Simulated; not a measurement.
**ClF2H3O2W: molecular dynamics**

Purpose: to follow the molecule's vibrations and see whether its bonds hold. The start is relaxed first. Runs: 250 steps of 0.5 fs at constant energy, with velocities drawn for 1000 K; 250 steps of 0.25 fs at constant energy, with velocities drawn for 500 K.

Program: an electronic-structure code. Level of theory: RKS PBE/def2-SVP. These are calculated values, not measurements.

### Step 1. The system as given

Bond lengths: W1–Cl2 2.390 Å, W1–O3 1.940 Å, O3–H4 1.010 Å, W1–F5 1.850 Å, W1–F6 1.850 Å, W1–H7 1.720 Å, W1–O8 1.940 Å, O8–H9 1.010 Å. Angles (14 of 17 angles, heavy atoms first): Cl2–W1–O3 90.0°, Cl2–W1–F5 90.0°, Cl2–W1–F6 90.0°, Cl2–W1–O8 180.0°, O3–W1–F5 90.0°, O3–W1–F6 180.0°, O3–W1–O8 90.0°, F5–W1–F6 90.0°, F5–W1–O8 90.0°, F6–W1–O8 90.0°, Cl2–W1–H7 90.0°, O3–W1–H7 90.0°, F5–W1–H7 180.0°, F6–W1–H7 90.0°.

Coordinates:

```xyz
9

W     0.0000    0.0000    0.0000
Cl    0.0000    0.0000    2.3900
O     1.9400    0.0000    0.0000
H     2.2771   -0.9519   -0.0197
F     0.0000    1.8500    0.0000
F    -1.8500    0.0000    0.0000
H     0.0000   -1.7200    0.0000
O     0.0000    0.0000   -1.9400
H     0.5278    0.7924   -2.2771
```

### Step 2. Relaxing the start

input.yaml

```yaml
crystal:
  periodic: [false, false, false]
  atoms:
    - { symbol: W, position_ang: [0.0, 0.0, 0.0] }
    - { symbol: Cl, position_ang: [0.0, 0.0, 2.39] }
    - { symbol: O, position_ang: [1.94, 0.0, 0.0] }
    - { symbol: H, position_ang: [2.2771, -0.9519, -0.0197] }
    - { symbol: F, position_ang: [0.0, 1.85, 0.0] }
    - { symbol: F, position_ang: [-1.85, 0.0, 0.0] }
    - { symbol: H, position_ang: [0.0, -1.72, 0.0] }
    - { symbol: O, position_ang: [0.0, 0.0, -1.94] }
    - { symbol: H, position_ang: [0.5278, 0.7924, -2.2771] }
basis:
  gaussian: { orbitals: def2-SVP }
hamiltonian:
  xc: pbe
relax:
  f_tol: 0.02
  max_steps: 40
```

Launch:

```console
> dft run input.yaml --threads 4 --pin off --max-ram 5120MiB --backend cpu --events-out ev --progress --plain --runs-dir out
```

Output, cut to the lines that bear on the results:

```text
Warning: RAYON_NUM_THREADS=4 ignored (pool sized by the plan → 4); use --threads N
[...]
Functional definition: PBE
[...]
1258 factors; their error is unknown
[...]
mean field -23904.66117139 eV, -878.4800948872 hartree, gradient 6.7e-5 eV, S^2 0.000000; 0 other end points of the search recorded, 0 dependent functions left out
[...]
reference -23904.66124346 eV, -878.4800975358 hartree; 34, 34 occupied and 87, 87 virtual orbitals, 1258 factors
relax step   1: F+E_penalty+E_count = -23904.66117139 eV  Δ(F+E_penalty+E_count) = +0.000e0 eV  max|allowed force component| = 2.306e0 eV/Å  Δτ_max = 0.0000 Å  (33 SCF iters, accepted)
[...]
relax step   5: F+E_penalty+E_count = -23905.49555625 eV  Δ(F+E_penalty+E_count) = -1.516e-2 eV  max|allowed force component| = 1.030e0 eV/Å  Δτ_max = 0.2000 Å  (39 SCF iters, accepted)
[...]
relax step   9: F+E_penalty+E_count = -23905.58891031 eV  Δ(F+E_penalty+E_count) = -2.312e-3 eV  max|allowed force component| = 1.672e-1 eV/Å  Δτ_max = 0.0651 Å  (33 SCF iters, accepted)
[...]
relax step  13: F+E_penalty+E_count = -23905.60136363 eV  Δ(F+E_penalty+E_count) = -2.074e-3 eV  max|allowed force component| = 1.628e-1 eV/Å  Δτ_max = 0.0213 Å  (34 SCF iters, accepted)
[...]
relax step  17: F+E_penalty+E_count = -23905.60509994 eV  Δ(F+E_penalty+E_count) = -2.584e-4 eV  max|allowed force component| = 2.353e-2 eV/Å  Δτ_max = 0.0099 Å  (34 SCF iters, accepted)
[...]
relax step  18: F+E_penalty+E_count = -23905.60511754 eV  Δ(F+E_penalty+E_count) = -1.760e-5 eV  max|allowed force component| = 1.132e-2 eV/Å  Δτ_max = 0.0051 Å  (34 SCF iters, accepted)
1258 factors; their error is unknown
[...]
mean field -23905.60511754 eV, -878.5147842685 hartree, gradient 1.3e-5 eV, S^2 0.000000; 1 other end points of the search recorded, 0 dependent functions left out
[...]
reference -23905.60518887 eV, -878.5147868899 hartree; 34, 34 occupied and 87, 87 virtual orbitals, 1258 factors
Total energy: -23905.60518887 eV, -878.5147868899 hartree
Atom 0 at    -0.014813     0.091942     0.022226 Å, force     0.001885     0.000602    -0.008107 eV/Å
Atom 1 at    -0.510916     0.265851     2.286938 Å, force     0.003224    -0.000108    -0.000945 eV/Å
Atom 2 at     1.873826    -0.125854    -0.191538 Å, force    -0.001801    -0.000678    -0.001637 eV/Å
Atom 3 at     2.218667    -1.038751    -0.216292 Å, force     0.001541     0.001509     0.004135 eV/Å
Atom 4 at     0.547460     1.905253     0.209777 Å, force     0.002148    -0.004229     0.001429 eV/Å
Atom 5 at    -1.719309    -0.665529    -0.149676 Å, force    -0.000217    -0.004939    -0.003560 eV/Å
Atom 6 at     0.322611    -1.550661     0.407077 Å, force    -0.003578     0.007047     0.000528 eV/Å
Atom 7 at    -0.259698     0.310493    -1.854620 Å, force     0.008121     0.011147    -0.001119 eV/Å
Atom 8 at     0.437072     0.777756    -2.360692 Å, force    -0.011325    -0.010351     0.009276 eV/Å
Dipole moment:     0.449219    -0.205841    -0.443386 e Å
```

Run time: 30 s. Hardware: 4 threads of Arm Neoverse V2, shared host; peak memory 0.18 GiB.

Step by step:

| step | energy from step 1 (eV) | largest force component (eV/Å) |
| --- | --- | --- |
| 1 | 0.0000 | 2.3064 |
| 2 | -0.4242 | 1.5768 |
| 3 | -0.5822 | 2.2922 |
| 4 | -0.8192 | 0.7567 |
| 5 | -0.8344 | 1.0297 |
| 6 | -0.9080 | 0.2641 |
| 7 | -0.9173 | 0.1711 |
| 8 | -0.9254 | 0.1010 |
| 9 | -0.9277 | 0.1672 |
| 10 | -0.9310 | 0.1202 |
| 11 | -0.9348 | 0.0863 |
| 12 | -0.9381 | 0.1760 |
| 13 | -0.9402 | 0.1628 |
| 14 | -0.9424 | 0.1542 |
| 15 | -0.9432 | 0.1356 |
| 16 | -0.9437 | 0.0856 |
| 17 | -0.9439 | 0.0235 |
| 18 | -0.9439 | 0.0113 |

Step 1 is the start.

After: Bond lengths: W1–Cl2 2.325 Å, W1–O3 1.913 Å, O3–H4 0.976 Å, W1–F5 1.908 Å, W1–F6 1.873 Å, W1–H7 1.720 Å, W1–O8 1.905 Å, O8–H9 0.980 Å. Angles (14 of 17 angles, heavy atoms first): Cl2–W1–O3 109.1°, Cl2–W1–F5 84.0°, Cl2–W1–F6 85.7°, Cl2–W1–O8 157.4°, O3–W1–F5 80.1°, O3–W1–F6 147.4°, O3–W1–O8 91.7°, F5–W1–F6 131.4°, F5–W1–O8 91.5°, F6–W1–O8 80.7°, Cl2–W1–H7 84.0°, O3–W1–H7 73.9°, F5–W1–H7 145.9°, F6–W1–H7 79.2°.

### Step 3. Run 1

250 steps of 0.5 fs at constant energy, with velocities drawn for 1000 K, from the relaxed start.

input.yaml

```yaml
crystal:
  periodic: [false, false, false]
  atoms:
    - { symbol: W, position_ang: [-0.014813, 0.091942, 0.022226] }
    - { symbol: Cl, position_ang: [-0.510916, 0.265851, 2.286938] }
    - { symbol: O, position_ang: [1.873826, -0.125854, -0.191538] }
    - { symbol: H, position_ang: [2.218667, -1.038751, -0.216292] }
    - { symbol: F, position_ang: [0.54746, 1.905253, 0.209777] }
    - { symbol: F, position_ang: [-1.719309, -0.665529, -0.149676] }
    - { symbol: H, position_ang: [0.322611, -1.550661, 0.407077] }
    - { symbol: O, position_ang: [-0.259698, 0.310493, -1.85462] }
    - { symbol: H, position_ang: [0.437072, 0.777756, -2.360692] }
basis:
  gaussian: { orbitals: def2-SVP }
hamiltonian:
  xc: pbe
md:
  timestep: 0.5
  n_steps: 250
  ensemble: nve
  temperature: 1000.0
  initial_velocities: maxwell_boltzmann
  seed: 152643
```

Launch:

```console
> dft run input.yaml --threads 4 --pin off --max-ram 5120MiB --backend cpu --events-out ev --progress --plain --runs-dir out
```

Output, cut to the lines that bear on the results:

```text
Warning: RAYON_NUM_THREADS=4 ignored (pool sized by the plan → 4); use --threads N
[...]
[... 1 set-up line as earlier in the session ...]
[...]
1258 factors; their error is unknown
[...]
mean field -23905.60512246 eV, -878.5147844493 hartree, gradient 8.2e-5 eV, S^2 0.000000; 0 other end points of the search recorded, 0 dependent functions left out
[...]
reference -23905.60519393 eV, -878.5147870757 hartree; 34, 34 occupied and 87, 87 virtual orbitals, 1258 factors
md step     0: t =     0.00 fs  T =  1000.0 K  F+E_penalty+E_count = -23905.60512246 eV  E_kin = 0.904820 eV  conserved = -23904.70030247 eV  (33 SCF iters)
[...]
md step    18: t =     9.00 fs  T =   607.3 K  F+E_penalty+E_count = -23905.24935959 eV  E_kin = 0.549470 eV  conserved = -23904.69988985 eV  (34 SCF iters)
[...]
md step    36: t =    18.00 fs  T =   428.7 K  F+E_penalty+E_count = -23905.08772112 eV  E_kin = 0.387924 eV  conserved = -23904.69979696 eV  (35 SCF iters)
[...]
md step    54: t =    27.00 fs  T =   678.1 K  F+E_penalty+E_count = -23905.31352453 eV  E_kin = 0.613546 eV  conserved = -23904.69997831 eV  (34 SCF iters)
[...]
md step    72: t =    36.00 fs  T =   524.9 K  F+E_penalty+E_count = -23905.17464494 eV  E_kin = 0.474951 eV  conserved = -23904.69969347 eV  (34 SCF iters)
md step    73: t =    36.50 fs  T =   506.0 K  F+E_penalty+E_count = -23905.15767220 eV  E_kin = 0.457799 eV  conserved = -23904.69987340 eV  (33 SCF iters)
md step    74: t =    37.00 fs  T =   461.5 K  F+E_penalty+E_count = -23905.11681772 eV  E_kin = 0.417583 eV  conserved = -23904.69923427 eV  (33 SCF iters)
```

### Step 4. The log goes on: dynamics from the start

Output, continued, cut to the lines that bear on the results:

```text
md step    75: t =    37.50 fs  T =   401.0 K  F+E_penalty+E_count = -23905.06113178 eV  E_kin = 0.362852 eV  conserved = -23904.69827954 eV  (34 SCF iters)
[...]
md step    99: t =    49.50 fs  T =   615.8 K  F+E_penalty+E_count = -23905.25566211 eV  E_kin = 0.557148 eV  conserved = -23904.69851401 eV  (34 SCF iters)
[...]
md step   123: t =    61.50 fs  T =   449.2 K  F+E_penalty+E_count = -23905.10349509 eV  E_kin = 0.406415 eV  conserved = -23904.69707985 eV  (35 SCF iters)
[...]
md step   147: t =    73.50 fs  T =   552.6 K  F+E_penalty+E_count = -23905.19902473 eV  E_kin = 0.499986 eV  conserved = -23904.69903833 eV  (34 SCF iters)
[...]
md step   171: t =    85.50 fs  T =   449.0 K  F+E_penalty+E_count = -23905.10423501 eV  E_kin = 0.406272 eV  conserved = -23904.69796327 eV  (33 SCF iters)
md step   172: t =    86.00 fs  T =   469.5 K  F+E_penalty+E_count = -23905.12346474 eV  E_kin = 0.424783 eV  conserved = -23904.69868204 eV  (34 SCF iters)
```

### Step 5. More of the same log: dynamics from the start

Output, continued, cut to the lines that bear on the results:

```text
md step   173: t =    86.50 fs  T =   482.2 K  F+E_penalty+E_count = -23905.13573697 eV  E_kin = 0.436300 eV  conserved = -23904.69943665 eV  (33 SCF iters)
[...]
md step   192: t =    96.00 fs  T =   675.5 K  F+E_penalty+E_count = -23905.31124024 eV  E_kin = 0.611219 eV  conserved = -23904.70002078 eV  (33 SCF iters)
[...]
md step   211: t =   105.50 fs  T =   547.7 K  F+E_penalty+E_count = -23905.19503855 eV  E_kin = 0.495561 eV  conserved = -23904.69947709 eV  (36 SCF iters)
[...]
md step   230: t =   115.00 fs  T =   658.2 K  F+E_penalty+E_count = -23905.29469232 eV  E_kin = 0.595527 eV  conserved = -23904.69916550 eV  (34 SCF iters)
[...]
md step   249: t =   124.50 fs  T =   706.4 K  F+E_penalty+E_count = -23905.33811033 eV  E_kin = 0.639196 eV  conserved = -23904.69891432 eV  (34 SCF iters)
[...]
Total energy: -23905.29255386 eV, -878.5032977650 hartree
Atom 0 at    -0.003664     0.095046     0.003353 Å, force    -1.277827    -1.546766    -0.477096 eV/Å
Atom 1 at    -0.421763     0.123476     2.358088 Å, force     0.185298     0.093873    -0.531648 eV/Å
Atom 2 at     1.826425    -0.020673    -0.093802 Å, force     0.909008    -0.419865     0.376408 eV/Å
Atom 3 at     2.548564    -0.664573    -0.082946 Å, force     0.177087    -0.238093    -0.063821 eV/Å
Atom 4 at     0.281726     1.903289     0.217527 Å, force     0.017259     1.709703     0.509080 eV/Å
Atom 5 at    -1.856273    -0.191987    -0.139748 Å, force     0.037139    -0.160126    -0.275907 eV/Å
Atom 6 at     0.074894    -1.638919     0.530761 Å, force     0.293666     0.838858    -0.425317 eV/Å
Atom 7 at     0.002110    -0.027329    -1.918023 Å, force     1.816134     0.347173     2.704364 eV/Å
Atom 8 at    -0.626988    -0.262709    -2.555950 Å, force    -2.157764    -0.624756    -1.816061 eV/Å
Dipole moment:     0.389955    -0.296165    -0.675664 e Å
```

Run time: 5.7 min. Hardware: 4 threads of Arm Neoverse V2, shared host; peak memory 0.17 GiB.

### Step 6. The trajectory

One step in 10; energies are changes from step 0:

| time (fs) | T (K) | potential energy change (meV/atom) | total energy change (meV/atom) |
| --- | --- | --- | --- |
| 0.0 | 1000 | 0.0 | 0.00 |
| 5.0 | 764 | 23.8 | 0.10 |
| 10.0 | 540 | 46.4 | 0.13 |
| 15.0 | 381 | 62.4 | 0.10 |
| 20.0 | 359 | 64.8 | 0.32 |
| 25.0 | 553 | 45.3 | 0.32 |
| 30.0 | 543 | 46.3 | 0.38 |
| 35.0 | 517 | 48.9 | 0.35 |
| 40.0 | 297 | 71.0 | 0.32 |
| 45.0 | 517 | 48.6 | 0.07 |
| 50.0 | 669 | 33.4 | 0.11 |
| 55.0 | 610 | 39.3 | 0.12 |
| 60.0 | 567 | 43.6 | 0.04 |
| 65.0 | 429 | 57.7 | 0.25 |
| 70.0 | 496 | 50.9 | 0.19 |
| 75.0 | 509 | 49.7 | 0.34 |
| 80.0 | 523 | 48.4 | 0.42 |
| 85.0 | 433 | 57.3 | 0.31 |
| 90.0 | 425 | 57.9 | 0.17 |
| 95.0 | 624 | 38.0 | 0.16 |
| 100.0 | 672 | 33.0 | 0.08 |
| 105.0 | 574 | 43.0 | 0.08 |
| 110.0 | 544 | 46.0 | 0.17 |
| 115.0 | 658 | 34.5 | 0.13 |
| 120.0 | 747 | 25.7 | 0.25 |
| 125.0 | 658 | 34.7 | 0.32 |

time (fs), T (K) and a bar:
```
      0.0       1000 ##############################
      5.5        742 ###################
     11.0        414 ####
     16.5        328 
     21.5        358 #
     27.0        678 ################
     32.5        673 ###############
     38.0        340 #
     43.5        406 ###
     49.0        559 ##########
     54.5        629 #############
     60.0        567 ###########
     65.0        429 #####
     70.5        461 ######
     76.0        540 #########
     81.5        563 ##########
     87.0        476 #######
     92.5        469 ######
     98.0        587 ############
    103.5        554 ##########
    108.5        507 ########
    114.0        640 ##############
    119.5        782 ####################
    125.0        658 ###############
```

Maxima of the velocity power spectrum (cm⁻¹, relative height; resolution about 530 cm⁻¹): 530 (100), 1930 (13), 3670 (20).

### Step 7. Frames from the trajectory

Positions (Å) and forces (eV/Å):

```xyz
9
time_fs=15.5 T=356 dE=0.5850
W    -0.016    0.111    0.013    1.249   -1.622   -0.184
Cl   -0.508    0.233    2.351    0.074    0.379   -0.505
O     1.993   -0.262   -0.232   -2.397   -0.280    0.503
H     2.122   -1.236   -0.062    0.111    0.857   -0.115
F     0.411    1.897    0.184    0.620    1.251    0.363
F    -1.731   -0.629   -0.135    0.252   -0.128    0.058
H     0.314   -1.356    0.707    0.159   -0.824    0.139
O    -0.169    0.251   -1.878   -0.729   -1.577    0.934
H     0.080    1.101   -2.187    0.660    1.943   -1.192
9
time_fs=31.0 T=580 dE=0.3823
W     0.000    0.105    0.006   -0.441    1.118   -0.740
Cl   -0.499    0.222    2.381    0.357    0.326   -0.878
O     1.812   -0.332   -0.227    0.431    0.327    0.172
H     2.297   -1.100    0.127   -0.133   -0.057    0.056
F     0.332    1.994    0.194    0.070   -0.465    0.451
F    -1.720   -0.605   -0.117   -0.327   -0.008   -0.138
H     0.175   -1.390    0.632    0.206   -1.189    0.630
O    -0.091    0.258   -1.885   -0.484    1.702   -1.316
H    -0.280    1.013   -2.571    0.320   -1.754    1.763
9
time_fs=47.0 T=483 dE=0.4705
W     0.009    0.098    0.000   -2.075    2.654    0.491
Cl   -0.468    0.237    2.356    0.239    0.163   -0.534
O     1.740   -0.374   -0.196    1.955    0.388   -0.196
H     2.236   -0.998    0.337    0.480   -0.696    0.292
F     0.260    2.034    0.250   -0.032   -1.205    0.218
F    -1.740   -0.576   -0.120   -0.342    0.233   -0.512
H     0.066   -1.417    0.605    0.297   -1.253    0.619
O    -0.029    0.295   -1.872   -2.348    0.099   -1.783
H    -0.841    0.505   -2.480    1.825   -0.383    1.405
9
time_fs=62.5 T=433 dE=0.5156
W     0.000    0.103    0.005    2.087   -0.489   -0.651
Cl   -0.424    0.264    2.300   -0.249   -0.165    0.464
O     1.931   -0.398   -0.141   -2.256    1.052    0.236
H     2.198   -1.236    0.287   -0.016    0.037   -0.098
F     0.188    1.938    0.324    0.511    0.684   -0.001
F    -1.786   -0.519   -0.178    0.578    0.202   -0.187
H     0.178   -1.413    0.639   -0.045   -0.946    0.360
O    -0.072    0.287   -1.899    2.132   -0.101    1.335
H    -0.944    0.140   -2.181   -2.743   -0.273   -1.458
9
time_fs=78.0 T=667 dE=0.3014
W     0.011    0.094    0.008   -0.554   -0.491   -1.656
Cl   -0.396    0.282    2.270   -0.382   -0.670    0.936
O     1.869   -0.300   -0.053   -0.426   -0.762   -0.178
H     2.110   -1.266   -0.049    0.047    0.886    0.024
F     0.171    1.908    0.390    0.534    1.313   -0.402
F    -1.781   -0.439   -0.253   -0.177   -0.150    0.689
H     0.084   -1.540    0.547    0.025   -0.082    0.077
O    -0.187    0.211   -1.890    1.074   -0.081    0.229
H    -0.886    0.149   -2.567   -0.141    0.038    0.281
9
time_fs=94.0 T=528 dE=0.4301
W     0.013    0.079   -0.004   -2.501    1.603    1.292
Cl   -0.391    0.258    2.296   -0.265   -0.531    0.249
O     1.782   -0.214    0.005    2.574   -0.558   -0.798
H     2.462   -0.841   -0.321   -0.206    0.134    0.287
F     0.213    2.004    0.402   -0.050   -1.055   -0.808
F    -1.799   -0.369   -0.254   -0.573    0.011    0.592
H     0.014   -1.595    0.484    0.086    0.306   -0.100
O    -0.172    0.116   -1.865   -1.024    0.654   -2.374
H    -1.000    0.290   -2.474    1.958   -0.564    1.659
9
time_fs=109.5 T=550 dE=0.4080
W    -0.007    0.085   -0.005    2.760   -0.212    1.163
Cl   -0.403    0.199    2.338   -0.106   -0.256   -0.404
O     1.917   -0.167   -0.027   -2.923    1.171   -0.093
H     2.794   -0.497   -0.231    0.344   -0.490   -0.136
F     0.255    1.994    0.325   -0.163   -1.011   -0.332
F    -1.865   -0.297   -0.190    0.804    0.350   -0.181
H     0.140   -1.610    0.471   -0.198    0.629   -0.169
O    -0.047    0.052   -1.925   -1.194   -0.062    0.653
H    -1.028    0.087   -2.113    0.675   -0.118   -0.502
9
time_fs=125.0 T=658 dE=0.3126
W    -0.004    0.095    0.003   -1.278   -1.547   -0.477
Cl   -0.422    0.123    2.358    0.185    0.094   -0.532
O     1.826   -0.021   -0.094    0.909   -0.420    0.376
H     2.549   -0.665   -0.083    0.177   -0.238   -0.064
F     0.282    1.903    0.217    0.017    1.710    0.509
F    -1.856   -0.192   -0.140    0.037   -0.160   -0.276
H     0.075   -1.639    0.531    0.294    0.839   -0.425
O     0.002   -0.027   -1.918    1.816    0.347    2.704
H    -0.627   -0.263   -2.556   -2.158   -0.625   -1.816
```

On run 1: The temperature starts at 1000 K and averages 556 K in the second half, where it ranges from 352 to 813 K; a mean near half the start is what vibrations about a minimum give, since they share energy equally between motion and strain. The total energy strays from its start by at most 0.45 meV/atom, 0.8 % of the mean kinetic energy, which is good for a step of 0.5 fs. The bonds all hold.

### Step 8. Run 2

250 steps of 0.25 fs at constant energy, with velocities drawn for 500 K, from the relaxed start. H is given a mass of 2.014 u.

input.yaml: that of step 3 with these lines changed.

```diff
@@ -17,7 +17,8 @@
 md:
-  timestep: 0.5
+  timestep: 0.25
   n_steps: 250
   ensemble: nve
-  temperature: 1000.0
+  temperature: 500.0
   initial_velocities: maxwell_boltzmann
-  seed: 152643
+  seed: 425043
+  masses: [{ species: H, mass: 2.014 }]
```

Launch:

```console
> dft run input.yaml --threads 4 --pin off --max-ram 5120MiB --backend cpu --events-out ev --progress --plain --runs-dir out
```

Output, cut to the lines that bear on the results:

```text
Warning: RAYON_NUM_THREADS=4 ignored (pool sized by the plan → 4); use --threads N
[...]
[... 1 set-up line as earlier in the session ...]
[...]
1258 factors; their error is unknown
[...]
mean field -23905.60512246 eV, -878.5147844493 hartree, gradient 8.2e-5 eV, S^2 0.000000; 0 other end points of the search recorded, 0 dependent functions left out
[...]
reference -23905.60519393 eV, -878.5147870757 hartree; 34, 34 occupied and 87, 87 virtual orbitals, 1258 factors
md step     0: t =     0.00 fs  T =   500.0 K  F+E_penalty+E_count = -23905.60512246 eV  E_kin = 0.452410 eV  conserved = -23905.15271246 eV  (33 SCF iters)
[...]
md step    18: t =     4.50 fs  T =   356.4 K  F+E_penalty+E_count = -23905.47504576 eV  E_kin = 0.322452 eV  conserved = -23905.15259384 eV  (35 SCF iters)
[...]
md step    36: t =     9.00 fs  T =   231.3 K  F+E_penalty+E_count = -23905.36187446 eV  E_kin = 0.209294 eV  conserved = -23905.15258011 eV  (34 SCF iters)
[...]
md step    54: t =    13.50 fs  T =   175.1 K  F+E_penalty+E_count = -23905.31107096 eV  E_kin = 0.158421 eV  conserved = -23905.15264956 eV  (36 SCF iters)
[...]
md step    72: t =    18.00 fs  T =   125.9 K  F+E_penalty+E_count = -23905.26654549 eV  E_kin = 0.113960 eV  conserved = -23905.15258547 eV  (35 SCF iters)
md step    73: t =    18.25 fs  T =   130.3 K  F+E_penalty+E_count = -23905.27044850 eV  E_kin = 0.117857 eV  conserved = -23905.15259135 eV  (35 SCF iters)
md step    74: t =    18.50 fs  T =   135.0 K  F+E_penalty+E_count = -23905.27478475 eV  E_kin = 0.122188 eV  conserved = -23905.15259725 eV  (35 SCF iters)
```

### Step 9. The output, continued: dynamics from the start

The log, continued, cut to the lines that bear on the results:

```text
md step    75: t =    18.75 fs  T =   140.2 K  F+E_penalty+E_count = -23905.27945865 eV  E_kin = 0.126856 eV  conserved = -23905.15260308 eV  (35 SCF iters)
[...]
md step    99: t =    24.75 fs  T =   280.4 K  F+E_penalty+E_count = -23905.40643755 eV  E_kin = 0.253756 eV  conserved = -23905.15268146 eV  (35 SCF iters)
[...]
md step   123: t =    30.75 fs  T =   200.8 K  F+E_penalty+E_count = -23905.33430449 eV  E_kin = 0.181691 eV  conserved = -23905.15261334 eV  (34 SCF iters)
[...]
md step   147: t =    36.75 fs  T =   187.5 K  F+E_penalty+E_count = -23905.32228187 eV  E_kin = 0.169644 eV  conserved = -23905.15263780 eV  (35 SCF iters)
[...]
md step   171: t =    42.75 fs  T =   217.4 K  F+E_penalty+E_count = -23905.34928566 eV  E_kin = 0.196694 eV  conserved = -23905.15259186 eV  (35 SCF iters)
md step   172: t =    43.00 fs  T =   225.7 K  F+E_penalty+E_count = -23905.35683278 eV  E_kin = 0.204233 eV  conserved = -23905.15259978 eV  (35 SCF iters)
```

(Continued in part 2 of 2.)
